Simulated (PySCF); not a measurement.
**AtC under other conditions**

One physical setting of the base script is moved in each run, with the edits that it forces.

Program: PySCF 2.14.0. Level of theory: each script names its method and basis. These are calculated values, not measurements.

4 further runs of the same task are left out: 2 for a known fault of the program, 2 that didn't finish.

## Step 1: Where the work starts

AtC: 2 atoms, charge 0, spin multiplicity 2.

Bond lengths: At1–C2 1.921 Å.

## Step 2: Base script

File input.py:

```python
from pyscf import gto, scf, mp

mol = gto.M(
    atom='At 0 0 0; C 0 0 1.921',
    basis='sbkjc',
    ecp={'At': 'sbkjc', 'C': 'sbkjc'},
    charge=0,
    spin=1,
    verbose=4,
)
mf = scf.UHF(mol)
mf.kernel()
mp.MP2(mf).kernel()
mf.dip_moment()
print('orbital energies (hartree):', [e[max(0, n-3):n+3].round(4) for e, n in zip(mf.mo_energy, mol.nelec)])
```

Run with:

```bash
OMP_NUM_THREADS=1 python input.py
```

Its log is not repeated here.

It gives: E(SCF) = -16.188799 Eh, 11 cycles, E(MP2) − E(SCF) = -0.07093 Eh, ⟨S²⟩ = 0.761, μ = 2.24 D (of the SCF density).

The bond length is a typed value, not an optimised one.

## Step 3: Bond 1.787 Å

Variant 1 changes bond length: 1.921 Å → 1.787 Å.

Edit input.py of step 2 so:

```diff
@@ -3,3 +3,3 @@
 mol = gto.M(
-    atom='At 0 0 0; C 0 0 1.921',
+    atom='At 0 0 0; C 0 0 1.787',
     basis='sbkjc',
```

Run with:

```bash
OMP_NUM_THREADS=1 python input.py
```

Standard output:

```text
PySCF version 2.14.0

[INPUT] verbose = 4
[INPUT] num. atoms = 2
[INPUT] num. electrons = 11
[INPUT] charge = 0
[INPUT] spin (= nelec alpha-beta = 2S) = 1
[INPUT] symmetry False subgroup None
[INPUT] Mole.unit = angstrom
[INPUT] Symbol           X                Y                Z      unit          X                Y                Z       unit  Magmom
[INPUT]  1 At     0.000000000000   0.000000000000   0.000000000000 AA    0.000000000000   0.000000000000   0.000000000000 Bohr   0.0
[INPUT]  2 C      0.000000000000   0.000000000000   1.787000000000 AA    0.000000000000   0.000000000000   3.376940584598 Bohr   0.0

nuclear repulsion = 8.29152876651371
number of shells = 8
number of NR pGTOs = 36
number of NR cGTOs = 16
basis = sbkjc
ecp = {'At': 'sbkjc', 'C': 'sbkjc'}

******** <class 'pyscf.scf.uhf.UHF'> ********
method = UHF
initial guess = minao
damping factor = 0
level_shift factor = 0
DIIS = <class 'pyscf.scf.diis.CDIIS'>
diis_start_cycle = 1
diis_space = 8
diis_damp = 0
SCF conv_tol = 1e-09
SCF conv_tol_grad = None
SCF max_cycles = 50
direct_scf = True
direct_scf_tol = 1e-13
number electrons alpha = 6  beta = 5
Set gradient conv threshold to 3.16228e-05
init E= -15.7444145079486

[... the frontier-level lines of each cycle are left out ...]

cycle= 1 E= -16.0311680838122  delta_E= -0.287  |g|= 0.322  |ddm|= 1.98
cycle= 2 E= -16.094129591414  delta_E= -0.063  |g|= 0.23  |ddm|= 0.887
cycle= 3 E= -16.1329807603346  delta_E= -0.0389  |g|= 0.0377  |ddm|=  0.3
cycle= 4 E= -16.1360490587885  delta_E= -0.00307  |g|= 0.0131  |ddm|= 0.15
cycle= 5 E= -16.1365172002881  delta_E= -0.000468  |g|= 0.00349  |ddm|= 0.0699
cycle= 6 E= -16.1365550815241  delta_E= -3.79e-05  |g|= 0.00138  |ddm|= 0.0164
cycle= 7 E= -16.1365644946701  delta_E= -9.41e-06  |g|= 0.000505  |ddm|= 0.00848
cycle= 8 E= -16.1365659727434  delta_E= -1.48e-06  |g|= 0.000136  |ddm|= 0.00428
cycle= 9 E= -16.136566055312  delta_E= -8.26e-08  |g|= 3.78e-05  |ddm|= 0.000941
cycle= 10 E= -16.1365660603647  delta_E= -5.05e-09  |g|= 1.46e-05  |ddm|= 0.000217
cycle= 11 E= -16.1365660613126  delta_E= -9.48e-10  |g|= 5.8e-06  |ddm|= 8.64e-05
Extra cycle  E= -16.1365660613944  delta_E= -8.18e-11  |g|= 3.73e-06  |ddm|= 1.89e-05
converged SCF energy = -16.1365660613944  <S^2> = 0.76060499  2S+1 = 2.010577

******** <class 'pyscf.mp.ump2.UMP2'> ********
nocc = (np.int64(6), np.int64(5)), nmo = (16, 16)
E(UMP2) = -16.208179941887  E_corr = -0.0716138804926036
E(SCS-UMP2) = -16.2074563327729  E_corr = -0.070890271378486
E_corr(same-spin) = -0.0173612137068904
E_corr(oppo-spin) = -0.0542526667857132
Dipole moment(X, Y, Z, Debye):  0.00000,  0.00000, -3.00436
orbital energies (hartree): [array([-0.4372, -0.42  , -0.3184,  0.0336,  0.0962,  0.2142]), array([-0.4349, -0.4191, -0.3753,  0.0642,  0.1044,  0.1055])]
```

Wall time 0.91 s (1 thread of Arm Neoverse V1, shared host).

This run: E(SCF) = -16.136566 Eh (+1.4213 eV from the base), 11 cycles, E(MP2) − E(SCF) = -0.07161 Eh, ⟨S²⟩ = 0.761, μ = 3.00 D (of the SCF density).

## Step 4: Bond 1.863 Å

Variant 2 changes bond length: 1.921 Å → 1.863 Å.

Edit input.py of step 2 so:

```diff
@@ -3,3 +3,3 @@
 mol = gto.M(
-    atom='At 0 0 0; C 0 0 1.921',
+    atom='At 0 0 0; C 0 0 1.863',
     basis='sbkjc',
```

Run with:

```bash
OMP_NUM_THREADS=1 python input.py
```

Standard output:

```text
[... 11 set-up lines left out, the same as in an earlier log ...]
[INPUT]  2 C      0.000000000000   0.000000000000   1.863000000000 AA    0.000000000000   0.000000000000   3.520559770065 Bohr   0.0
[... 1 set-up line left out, the same as in an earlier log ...]
nuclear repulsion = 7.95328067942029
[... 22 set-up lines left out, the same as in an earlier log ...]
init E= -15.6963489235589

[... the frontier-level lines of each cycle are left out ...]

cycle= 1 E= -16.0553232906329  delta_E= -0.359  |g|= 0.331  |ddm|= 1.92
cycle= 2 E= -16.1199407253985  delta_E= -0.0646  |g|= 0.25  |ddm|= 0.914
cycle= 3 E= -16.1666139535982  delta_E= -0.0467  |g|= 0.0384  |ddm|= 0.326
cycle= 4 E= -16.1698585407684  delta_E= -0.00324  |g|= 0.0128  |ddm|= 0.149
cycle= 5 E= -16.1703162403046  delta_E= -0.000458  |g|= 0.00365  |ddm|= 0.0643
cycle= 6 E= -16.1703576064934  delta_E= -4.14e-05  |g|= 0.00145  |ddm|= 0.017
cycle= 7 E= -16.1703679027176  delta_E= -1.03e-05  |g|= 0.000566  |ddm|= 0.00945
cycle= 8 E= -16.1703697708249  delta_E= -1.87e-06  |g|= 0.000139  |ddm|= 0.00559
cycle= 9 E= -16.1703698501248  delta_E= -7.93e-08  |g|= 3.4e-05  |ddm|= 0.0011
cycle= 10 E= -16.1703698539817  delta_E= -3.86e-09  |g|= 9.66e-06  |ddm|= 0.000222
cycle= 11 E= -16.1703698543225  delta_E= -3.41e-10  |g|= 4.22e-06  |ddm|= 4.66e-05
Extra cycle  E= -16.1703698543736  delta_E= -5.11e-11  |g|= 2.84e-06  |ddm|= 1.38e-05
converged SCF energy = -16.1703698543736  <S^2> = 0.76069892  2S+1 = 2.0106705

******** <class 'pyscf.mp.ump2.UMP2'> ********
nocc = (np.int64(6), np.int64(5)), nmo = (16, 16)
E(UMP2) = -16.2415885916374  E_corr = -0.0712187372638592
E(SCS-UMP2) = -16.2411835191868  E_corr = -0.0708136648131858
E_corr(same-spin) = -0.0169024845039752
E_corr(oppo-spin) = -0.0543162527598839
Dipole moment(X, Y, Z, Debye):  0.00000,  0.00000, -2.57415
orbital energies (hartree): [array([-0.4253, -0.4231, -0.3272,  0.0276,  0.0912,  0.2179]), array([-0.4243, -0.4101, -0.3815,  0.0589,  0.1009,  0.1014])]
```

It took 0.9 s on 1 thread of Arm Neoverse V1, shared host.

Outcome: E(SCF) = -16.170370 Eh (+0.5015 eV from the base), 11 cycles, E(MP2) − E(SCF) = -0.07122 Eh, ⟨S²⟩ = 0.761, μ = 2.57 D (of the SCF density).

## Step 5: Bond 1.979 Å

Variant 3 changes bond length: 1.921 Å → 1.979 Å.

Edit input.py of step 2 so:

```diff
@@ -3,3 +3,3 @@
 mol = gto.M(
-    atom='At 0 0 0; C 0 0 1.921',
+    atom='At 0 0 0; C 0 0 1.979',
     basis='sbkjc',
```

Run with:

```bash
OMP_NUM_THREADS=1 python input.py
```

Standard output:

```text
[... 11 set-up lines left out, the same as in an earlier log ...]
[INPUT]  2 C      0.000000000000   0.000000000000   1.979000000000 AA    0.000000000000   0.000000000000   3.739768000514 Bohr   0.0
[... 1 set-up line left out, the same as in an earlier log ...]
nuclear repulsion = 7.48709545515917
[... 22 set-up lines left out, the same as in an earlier log ...]
init E= -15.6211117935741

[... the frontier-level lines of each cycle are left out ...]

cycle= 1 E= -16.0711740327525  delta_E= -0.45  |g|= 0.343  |ddm|= 1.83
cycle= 2 E= -16.1354365285564  delta_E= -0.0643  |g|= 0.285  |ddm|= 0.97
cycle= 3 E= -16.1980354083277  delta_E= -0.0626  |g|= 0.0403  |ddm|= 0.37
cycle= 4 E= -16.20168572945  delta_E= -0.00365  |g|= 0.0128  |ddm|= 0.149
cycle= 5 E= -16.2021554237459  delta_E= -0.00047  |g|= 0.00428  |ddm|= 0.0579
cycle= 6 E= -16.2022168962538  delta_E= -6.15e-05  |g|= 0.00191  |ddm|= 0.0201
cycle= 7 E= -16.2022360497238  delta_E= -1.92e-05  |g|= 0.000882  |ddm|= 0.014
cycle= 8 E= -16.2022413039831  delta_E= -5.25e-06  |g|= 0.000264  |ddm|= 0.0109
cycle= 9 E= -16.2022416472476  delta_E= -3.43e-07  |g|= 6.55e-05  |ddm|= 0.00271
cycle= 10 E= -16.2022416620039  delta_E= -1.48e-08  |g|= 1.43e-05  |ddm|= 0.000435
cycle= 11 E= -16.2022416626531  delta_E= -6.49e-10  |g|= 5.59e-06  |ddm|= 6.01e-05
Extra cycle  E= -16.2022416627572  delta_E= -1.04e-10  |g|= 3.72e-06  |ddm|= 1.51e-05
converged SCF energy = -16.2022416627572  <S^2> = 0.76212269  2S+1 = 2.0120862

******** <class 'pyscf.mp.ump2.UMP2'> ********
nocc = (np.int64(6), np.int64(5)), nmo = (16, 16)
E(UMP2) = -16.2728619186477  E_corr = -0.0706202558904681
E(SCS-UMP2) = -16.2729714560069  E_corr = -0.0707297932496526
E_corr(same-spin) = -0.0161705928679721
E_corr(oppo-spin) = -0.054449663022496
Dipole moment(X, Y, Z, Debye):  0.00000, -0.00000, -1.90810
orbital energies (hartree): [array([-0.4255, -0.4092, -0.3385,  0.0183,  0.0809,  0.2241]), array([-0.41  , -0.3982, -0.3874,  0.0503,  0.0941,  0.0944])]
```

It took 0.91 s on 1 thread of Arm Neoverse V1, shared host.

This run: E(SCF) = -16.202242 Eh (-0.3658 eV from the base), 11 cycles, E(MP2) − E(SCF) = -0.07062 Eh, ⟨S²⟩ = 0.762, μ = 1.91 D (of the SCF density).

## Step 6: Bond 0.5 Å

Variant 4 changes bond length: 1.921 Å → 0.5 Å.

Edit input.py of step 2 so:

```diff
@@ -3,3 +3,3 @@
 mol = gto.M(
-    atom='At 0 0 0; C 0 0 1.921',
+    atom='At 0 0 0; C 0 0 0.5',
     basis='sbkjc',
```

Run with:

```bash
OMP_NUM_THREADS=1 python input.py
```

Standard output:

```text
[... 11 set-up lines left out, the same as in an earlier log ...]
[INPUT]  2 C      0.000000000000   0.000000000000   0.500000000000 AA    0.000000000000   0.000000000000   0.944863062283 Bohr   0.0
[... 1 set-up line left out, the same as in an earlier log ...]
nuclear repulsion = 29.63392381152
[... 22 set-up lines left out, the same as in an earlier log ...]
init E= 6.06930230206434

[... the frontier-level lines of each cycle are left out ...]

cycle= 1 E= 1.18349278948767  delta_E= -4.89  |g|= 0.702  |ddm|= 12.2
cycle= 2 E= 0.868280932957987  delta_E= -0.315  |g|= 0.241  |ddm|= 6.21
cycle= 3 E= 0.83463782192489  delta_E= -0.0336  |g|= 0.0376  |ddm|=  1.1
cycle= 4 E= 0.831543960093018  delta_E= -0.00309  |g|= 0.0141  |ddm|= 0.806
cycle= 5 E= 0.830367875925173  delta_E= -0.00118  |g|= 0.00597  |ddm|= 0.672
cycle= 6 E= 0.830108229356096  delta_E= -0.00026  |g|= 0.00212  |ddm|= 0.436
cycle= 7 E= 0.830076121387272  delta_E= -3.21e-05  |g|= 0.00105  |ddm|= 0.149
cycle= 8 E= 0.830065814031304  delta_E= -1.03e-05  |g|= 0.000286  |ddm|= 0.118
cycle= 9 E= 0.830065190967087  delta_E= -6.23e-07  |g|= 8.47e-05  |ddm|= 0.0279
cycle= 10 E= 0.830065132888297  delta_E= -5.81e-08  |g|= 4.22e-05  |ddm|= 0.00556
cycle= 11 E= 0.830065114529752  delta_E= -1.84e-08  |g|= 3.67e-05  |ddm|= 0.00118
cycle= 12 E= 0.830065074325404  delta_E= -4.02e-08  |g|= 2.35e-05  |ddm|= 0.00393
cycle= 13 E= 0.830065048151223  delta_E= -2.62e-08  |g|= 4.44e-06  |ddm|= 0.00613
cycle= 14 E= 0.830065047811097  delta_E= -3.4e-10  |g|= 1.26e-06  |ddm|= 0.00065
Extra cycle  E= 0.830065047807267  delta_E= -3.83e-12  |g|= 6.96e-07  |ddm|= 2.29e-05
converged SCF energy = 0.830065047807267  <S^2> = 0.7904979  2S+1 = 2.040096

******** <class 'pyscf.mp.ump2.UMP2'> ********
nocc = (np.int64(6), np.int64(5)), nmo = (16, 16)
E(UMP2) = 0.761033847178485  E_corr = -0.0690312006287816
E(SCS-UMP2) = 0.763130729504933  E_corr = -0.0669343183023338
E_corr(same-spin) = -0.01834975667562
E_corr(oppo-spin) = -0.0506814439531615
Dipole moment(X, Y, Z, Debye):  0.00000, -0.00000, -2.31719
orbital energies (hartree): [array([-0.9155, -0.1911, -0.1807,  0.004 ,  0.0479,  0.183 ]), array([-0.9915, -0.9084, -0.1646,  0.0235,  0.0479,  0.0631])]
```

Wall time 0.93 s (1 thread of Arm Neoverse V1, shared host).

The geometry (0.5 Å) was meant as a poor choice, so the numbers below may not describe AtC as the base run means it. Result: E(SCF) = 0.830065 Eh, 14 cycles, E(MP2) − E(SCF) = -0.06903 Eh, ⟨S²⟩ = 0.790, μ = 2.32 D (of the SCF density).

## Step 7: Quartet

Variant 5 changes spin (2S): 1 → 3.

Edit input.py of step 2 so:

```diff
@@ -7,3 +7,3 @@
     charge=0,
-    spin=1,
+    spin=3,
     verbose=4,
```

Run with:

```bash
OMP_NUM_THREADS=1 python input.py
```

Standard output:

```text
[... 6 set-up lines left out, the same as in an earlier log ...]
[INPUT] spin (= nelec alpha-beta = 2S) = 3
[... 4 set-up lines left out, the same as in an earlier log ...]
[INPUT]  2 C      0.000000000000   0.000000000000   1.921000000000 AA    0.000000000000   0.000000000000   3.630163885289 Bohr   0.0
[... 1 set-up line left out, the same as in an earlier log ...]
nuclear repulsion = 7.71315039342009
[... 20 set-up lines left out, the same as in an earlier log ...]
number electrons alpha = 7  beta = 4
[... 1 set-up line left out, the same as in an earlier log ...]
init E= -15.6583494177025
[... the frontier-level lines of each cycle are left out ...]

cycle= 1 E= -16.0332806440853  delta_E= -0.375  |g|= 0.351  |ddm|= 2.06
cycle= 2 E= -16.1550700541602  delta_E= -0.122  |g|= 0.155  |ddm|= 0.897
cycle= 3 E= -16.1805069181364  delta_E= -0.0254  |g|= 0.0589  |ddm|= 0.223
cycle= 4 E= -16.1889764756334  delta_E= -0.00847  |g|= 0.0214  |ddm|= 0.199
cycle= 5 E= -16.1904820211294  delta_E= -0.00151  |g|= 0.00905  |ddm|= 0.0925
cycle= 6 E= -16.1907906328249  delta_E= -0.000309  |g|= 0.00274  |ddm|= 0.0551
cycle= 7 E= -16.1908134526862  delta_E= -2.28e-05  |g|= 0.000466  |ddm|= 0.0175
cycle= 8 E= -16.1908138787582  delta_E= -4.26e-07  |g|= 8.63e-05  |ddm|= 0.00167
cycle= 9 E= -16.1908138958291  delta_E= -1.71e-08  |g|= 1.66e-05  |ddm|= 0.00038
cycle= 10 E= -16.1908138964173  delta_E= -5.88e-10  |g|= 3.16e-06  |ddm|= 6.68e-05
Extra cycle  E= -16.1908138964346  delta_E= -1.74e-11  |g|= 1.31e-06  |ddm|= 7.25e-06
converged SCF energy = -16.1908138964346  <S^2> = 3.7604244  2S+1 = 4.0052088

******** <class 'pyscf.mp.ump2.UMP2'> ********
nocc = (np.int64(7), np.int64(4)), nmo = (16, 16)
E(UMP2) = -16.2352651089519  E_corr = -0.0444512125172874
E(SCS-UMP2) = -16.2326509783941  E_corr = -0.0418370819594652
E_corr(same-spin) = -0.0132742766091688
E_corr(oppo-spin) = -0.0311769359081186
Dipole moment(X, Y, Z, Debye):  0.00000,  0.00000, -0.54546
orbital energies (hartree): [array([-0.4978, -0.3352, -0.3352,  0.0901,  0.2307,  0.2307]), array([-0.591 , -0.3862, -0.3862,  0.0199,  0.1244,  0.1413])]
```

Run time: 0.92 s. Hardware: 1 thread of Arm Neoverse V1, shared host.

Outcome: E(SCF) = -16.190814 Eh (-0.0548 eV from the base), 10 cycles, E(MP2) − E(SCF) = -0.04445 Eh, ⟨S²⟩ = 3.760, μ = 0.55 D (of the SCF density).

## Step 8: All runs together

```
                     run  E(SCF) (hartree)  from base (eV)  cycles  gap, α spin (eV)  SCF dipole (D)              after the SCF
                    base        -16.188799               0      11              9.69            2.24  MP2 correlation -1.930 eV
            bond 1.787 Å        -16.136566         +1.4213      11              9.58            3.00  MP2 correlation -1.949 eV
            bond 1.863 Å        -16.170370         +0.5015      11              9.65            2.57  MP2 correlation -1.938 eV
            bond 1.979 Å        -16.202242         -0.3658      11              9.71            1.91  MP2 correlation -1.922 eV
bond 0.5 Å (poor choice)          0.830065       +463.1069      14              5.03            2.32  MP2 correlation -1.878 eV
                 quartet        -16.190814         -0.0548      10             11.57            0.55  MP2 correlation -1.210 eV
```

In words: Of the runs whose energies can be compared, “bond 0.5 Å” moves the SCF energy most (+463.107 eV). With bond 0.5 Å the frontier gap moves by over 1.5 eV, which can mean another electronic state rather than the bond length alone. Rows marked «poor choice» come from settings spoiled on purpose.
